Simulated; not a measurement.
A trace of molecular dynamics of a periodic cell of 27 atoms, H18S8O (surface H2S(110), adsorbate H2O, incident energy 0.8 eV, 0° from the normal).

Method: DFT PBE-D3(BJ), scalar-relativistic, plane waves, PAW. Settings: accuracy low, cutoff 420 eV, k mesh 2x2x1, fermi-dirac smearing 0.05 eV, no spin polarisation.

```
ensemble            : NVE (velocity Verlet)
starting velocities : zero, but for any typed in the input
atoms held          : 1, 3, 5, 8, 10, 12
seed                : 489827
```

```tsv
time (fs)	T (K)	potential energy less start (eV)	conserved less start (meV/atom)
0.0	295	0.000	0.00
2.0	331	-0.100	-0.01
4.0	430	-0.368	0.00
6.0	597	-0.821	-0.01
8.0	829	-1.450	0.00
10.0	1152	-2.326	0.04
12.0	1673	-3.738	0.15
14.0	2695	-6.505	0.37
16.0	4740	-12.055	0.41
18.0	7818	-20.485	-2.35
20.0	5905	-15.347	-4.39
22.0	4605	-11.826	-4.68
24.0	7170	-18.785	-4.53
26.0	5399	-13.855	0.03
28.0	3365	-8.320	0.49
30.0	2493	-5.955	0.41
32.0	2571	-6.168	0.40
34.0	3252	-8.071	-1.63
36.0	3246	-8.108	-3.54
38.0	3909	-9.869	-2.14
40.0	4792	-12.218	-0.40
42.0	5561	-14.313	-0.68
44.0	5552	-14.230	1.51
46.0	7030	-18.306	-0.87
48.0	7570	-19.765	-0.65
50.0	7229	-18.840	-0.64
52.0	6459	-16.726	0.22
54.0	6904	-17.962	-0.73
```

Problem. Can this run be trusted? Judge the integration.

Solution. The conserved energy wandered by up to 8.1 meV per atom (net -0.6 meV per atom), which is poor conservation. A run of 0.055 ps of so small a system gives no equilibrium averages. Limits of this set-up: coarse k mesh, thin slab, slab without dipole correction, low accuracy level. The time step was 0.5 fs.

Run time: 19 min on 1 thread of Arm Neoverse V2, with other jobs on the host, peak memory 1 GiB.
